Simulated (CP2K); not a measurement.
**CH5FGeOSi (SMILES FC1O[SiH]1[GeH3]) at PM6**

What is the vertical ionisation energy of CH5FGeOSi at PM6? 

Program for the calculation: CP2K 2026.2.

5 further runs of the same task are left out: 2 that didn't finish, 3 set aside as unsound or not needed.

### 1 The structure to begin with

CH5FGeOSi: 10 atoms, total charge 0, spin state singlet. SMILES: `FC1O[SiH]1[GeH3]`. Geometry: a rough force-field guess.

Bond lengths: F1–C2 1.418 Å, C2–O3 1.392 Å, C2–Si4 1.867 Å, O3–Si4 1.842 Å, Si4–Ge5 2.260 Å, C2–H6 1.092 Å, Si4–H7 1.482 Å, Ge5–H8 1.570 Å, Ge5–H9 1.579 Å, Ge5–H10 1.527 Å. Some angles: F1–C2–O3 114.3°, F1–C2–Si4 113.6°, O3–C2–Si4 67.0°, C2–O3–Si4 68.9°, C2–Si4–O3 44.1°, C2–Si4–Ge5 117.0°, O3–Si4–Ge5 108.5°, F1–C2–H6 118.4°, O3–C2–H6 111.8°, Si4–C2–H6 120.7°.

### 2 Energy and gradient at PM6

molecule.pdb reads:

```
HETATM    1 F    MOL A   1       0.145  -1.689   1.519  1.00  0.00           F
HETATM    2 C    MOL A   1      -0.597  -1.709   0.311  1.00  0.00           C
HETATM    3 O    MOL A   1      -1.615  -0.761   0.248  1.00  0.00           O
HETATM    4 Si   MOL A   1      -0.201  -0.289  -0.834  1.00  0.00          SI
HETATM    5 Ge   MOL A   1       0.829   1.506   0.074  1.00  0.00          GE
HETATM    6 H    MOL A   1      -0.916  -2.674  -0.087  1.00  0.00           H
HETATM    7 H    MOL A   1      -0.822  -0.220  -2.178  1.00  0.00           H
HETATM    8 H    MOL A   1       1.584   1.088   1.385  1.00  0.00           H
HETATM    9 H    MOL A   1      -0.196   2.643   0.463  1.00  0.00           H
HETATM   10 H    MOL A   1       1.873   2.054  -0.897  1.00  0.00           H
END
```

qs.inp reads:

```
&GLOBAL
   PROJECT_NAME qs
   RUN_TYPE ENERGY_FORCE
   PRINT_LEVEL MEDIUM
&END
&FORCE_EVAL
   METHOD QUICKSTEP
   &DFT
      CHARGE 0
      MULTIPLICITY 1
      &QS
         METHOD PM6
         EPS_DEFAULT 1.0E-10
         &SE
            &COULOMB
               CUTOFF [angstrom] 50
               RC_RANGE [angstrom] 0
            &END
            &EXCHANGE
               CUTOFF [angstrom] 50
               RC_RANGE [angstrom] 0
            &END
         &END
      &END
      &POISSON
         PERIODIC NONE
         POISSON_SOLVER ANALYTIC
      &END
      &SCF
         SCF_GUESS ATOMIC
         EPS_SCF 1.0E-06
         MAX_SCF 50
         &OT ON
            MINIMIZER DIIS
            PRECONDITIONER FULL_SINGLE_INVERSE
         &END
         &OUTER_SCF
            EPS_SCF 1.0E-06
            MAX_SCF 10
         &END
      &END
      &PRINT
         &MOMENTS
            PERIODIC F
            REFERENCE COM
            MAX_MOMENT 1
         &END
         &MO_CUBES
            NLUMO 5
            NHOMO -1
            WRITE_CUBE F
         &END
         &HIRSHFELD OFF
         &END
      &END
   &END
   &SUBSYS
      &CELL
         ABC [angstrom] 13.5 15.3 13.7
         PERIODIC NONE
      &END
      &TOPOLOGY
         COORD_FILE_NAME molecule.pdb
         COORD_FILE_FORMAT PDB
         CONN_FILE_FORMAT OFF
         &CENTER_COORDINATES
         &END
      &END
   &END
   &PRINT
      &FORCES ON
      &END
   &END
&END
```

Command:

```sh
$ OMP_NUM_THREADS=1 cp2k.psmp -i qs.inp -o qs.out
```

Output:

```text
CP2K| version string:                                       CP2K version 2026.2
[...]
 GLOBAL| Method name                                                        CP2K
[...]
 GLOBAL| Run type                                                   ENERGY_FORCE
[...]
                             - Atoms:                                         10
[...]
                             - Spherical basis functions:                     30
[...]
 Number of electrons:                                                         30
[...]
     1 OT DIIS     0.80E-01    0.0     0.30542368       -35.2592365147 -3.53E+01
[...]
    12 OT DIIS     0.80E-01    0.0     0.00000086       -40.2396524436 -2.59E-10
  *** SCF run converged in    12 steps ***
  Core-core repulsion energy [eV]:                           1952.98857086847579
  Core Hamiltonian energy [eV]:                             -1813.80656925892004
  Two-electron integral energy [eV]:                        -2468.31726101189133
  Electronic energy [eV]:                                   -3047.96519976486570
  Total energy [eV]:                                        -1094.97662889638991
  Atomic reference energy [eV]:                              1102.51250383868432
  Heat of formation [kcal/mol]:                               173.78141833065925
[...]
 SE_DIPOLE| Moment [Debye]         -2.59734260      -1.03007739       3.60879333
 SE_DIPOLE| Derivative [a.u.]       0.00000000       0.00000000       0.00000000
 *** WARNING in qs_scf_post_se.F:140 :: Printing of MO cube files not ***
 *** implemented for Semi-Empirical method.                           ***
 ENERGY| Total FORCE_EVAL ( QS ) energy [hartree]            -40.239652443640260
 FORCES| Atomic forces [hartree/bohr]
 FORCES|   Atom     x               y               z               |f|
 FORCES|      1 -3.54572934E-02 -4.98029434E-03 -3.10708317E-02   4.74069570E-02
 FORCES|      2  4.90112122E-02 -1.68166962E-02  2.31590625E-03   5.18677512E-02
 FORCES|      3  1.16236642E-02  1.96917687E-02 -5.79702826E-03   2.35898466E-02
 FORCES|      4 -4.41877212E-02  1.64165626E-02  1.85555410E-02   5.06593164E-02
 FORCES|      5  2.60709120E-03  3.67345890E-03  5.06739556E-03   6.78009753E-03
 FORCES|      6 -1.18150309E-03 -1.30306357E-02  2.00759909E-02   2.39632808E-02
 FORCES|      7  1.04300485E-02 -3.66205691E-03  1.72521438E-03   1.11880712E-02
 FORCES|      8 -4.51200883E-03  2.58341822E-03 -5.48634605E-03   7.55858891E-03
 FORCES|      9  7.67355906E-03 -9.36466230E-03 -3.41205765E-03   1.25786544E-02
 FORCES|     10  3.99295136E-03  5.48913691E-03 -1.97378449E-03   7.06895394E-03
 FORCES| Sum    -1.06858966E-15 -1.94289029E-16  3.19189120E-16
 FORCES| Total atomic force                                       1.13203966E-15
[...]
```

It took 2.1 s on 1 thread of Intel Xeon Platinum 8375C at 2.90GHz (Ice Lake), shared host; peak memory 0.19 GiB.

### 3 The doublet cation at the same level

molecule.pdb is that of step 2.

run.inp reads:

```
&global
 project run
 run_type ENERGY_FORCE
 print_level MEDIUM
&end global

&force_eval
 method QS
 &dft
  charge 1
  multiplicity 2
  unrestricted_kohn_sham T
  &qs
   method PM6
   eps_default 1.0E-10
   &se
    &coulomb
     cutoff [angstrom] 50
     rc_range [angstrom] 0
    &end coulomb
    &exchange
     cutoff [angstrom] 50
     rc_range [angstrom] 0
    &end exchange
   &end se
  &end qs
  &poisson
   periodic NONE
   poisson_solver ANALYTIC
  &end poisson
  &scf
   scf_guess ATOMIC
   eps_scf 1.0E-06
   max_scf 80
   added_mos 2
   &diagonalization
    algorithm STANDARD
   &end diagonalization
   &mixing
    method DIRECT_P_MIXING
    alpha 0.4
   &end mixing
  &end scf
  &print
   &moments
    periodic F
    reference COM
    max_moment 1
   &end moments
   &mo ON
    energies T
    occupation_numbers T
    ndigits 6
    &each
     qs_scf 0
    &end each
    add_last NUMERIC
   &end mo
   &hirshfeld OFF
   &end hirshfeld
  &end print
 &end dft
 &subsys
  &cell
   abc 13.5 15.3 13.7
   periodic NONE
  &end cell
  &topology
   coord_file_name molecule.pdb
   coord_file_format PDB
   conn_file_format OFF
   &center_coordinates
   &end center_coordinates
  &end topology
 &end subsys
 &print
  &forces ON
  &end forces
 &end print
&end force_eval
```

Command:

```sh
$ OMP_NUM_THREADS=1 cp2k.psmp -i run.inp > run.out 2>&1
```

Output:

```text
CP2K| version string:                                       CP2K version 2026.2
[...]
 GLOBAL| Method name                                                        CP2K
[...]
 GLOBAL| Run type                                                   ENERGY_FORCE
[...]
                             - Atoms:                                         10
[...]
                             - Spherical basis functions:                     30
[...]
 Number of electrons:                                                         15
[...]
     1 P_Mix/Diag. 0.40E+00    0.0     0.36323266       -34.0271633314 -3.40E+01
[...]
    34 DIIS/Diag.  0.99E-07    0.0     0.00000079       -39.9123078756 -5.46E-12
  *** SCF run converged in    34 steps ***
  Core-core repulsion energy [eV]:                           1952.98857086847579
  Core Hamiltonian energy [eV]:                             -1773.47212275776815
  Two-electron integral energy [eV]:                        -2531.17115662685364
  Electronic energy [eV]:                                   -3039.05770107119497
  Total energy [eV]:                                        -1086.06913020271895
  Atomic reference energy [eV]:                              1102.51250383868432
  Heat of formation [kcal/mol]:                               379.19323429337362
[...]
 SE_DIPOLE| Moment [Debye]         -0.24052047       3.65988538       4.54744041
 SE_DIPOLE| Derivative [a.u.]       0.00000000       0.00000000       0.00000000
 ENERGY| Total FORCE_EVAL ( QS ) energy [hartree]            -39.912307875554447
 FORCES| Atomic forces [hartree/bohr]
 FORCES|   Atom     x               y               z               |f|
 FORCES|      1 -3.79602265E-02 -3.56326707E-04 -5.09592201E-02   6.35448494E-02
 FORCES|      2 -2.00271215E-02 -1.93447823E-02  8.04368219E-02   8.51198480E-02
 FORCES|      3  4.89821624E-02 -2.26015038E-02  3.96658590E-03   5.40907942E-02
 FORCES|      4 -1.55940492E-02  7.66208510E-02 -3.47951105E-02   8.55840458E-02
 FORCES|      5  1.91314282E-03 -7.18338733E-03  7.91357877E-03   1.08575272E-02
 FORCES|      6  6.18349721E-03 -2.02050330E-02  1.82881801E-03   2.12090446E-02
 FORCES|      7  9.35072241E-03 -8.33491005E-03  2.82206566E-03   1.28402021E-02
 FORCES|      8 -2.63220991E-03  4.20165378E-03 -3.83518050E-03   6.26825598E-03
 FORCES|      9  4.93429109E-03 -8.01420758E-03 -3.35469672E-03   9.99143342E-03
 FORCES|     10  4.84979118E-03  5.21764604E-03 -4.02366241E-03   8.18133020E-03
 FORCES| Sum    -1.02001740E-15  1.38777878E-17  6.45317133E-16
 FORCES| Total atomic force                                       1.20708836E-15
[...]
```

Run time: 1.2 s. Hardware: 1 thread of Intel Xeon Platinum 8375C at 2.90GHz (Ice Lake), shared host; peak memory 0.19 GiB.

### 4 Results

Level: PM6.

| quantity | value |
| --- | --- |
| singlet CH5FGeOSi: total energy | -40.23965 Eh |
| singlet CH5FGeOSi: dipole moment | 4.56 D |
| singlet CH5FGeOSi: heat of formation at this unrelaxed shape | 173.8 kcal/mol |
| singlet CH5FGeOSi: largest force on an atom | 2.667 eV/Å |
| doublet cation: total energy | -39.91231 Eh |
| doublet cation: HOMO energy (highest over α and β) | -14.71 eV |
| doublet cation: LUMO energy (lowest over α and β) | -8.41 eV |
| doublet cation: heat of formation at this unrelaxed shape | 379.2 kcal/mol |
| doublet cation: largest force on an atom | 4.401 eV/Å |
| vertical ionisation energy (to the doublet cation) | 8.907 eV |

In words: Removing an electron at fixed nuclei costs 8.91 eV (859 kJ/mol). The largest force (singlet CH5FGeOSi) is 2.67 eV/Å: the shape isn't a stationary point for this species at this level.
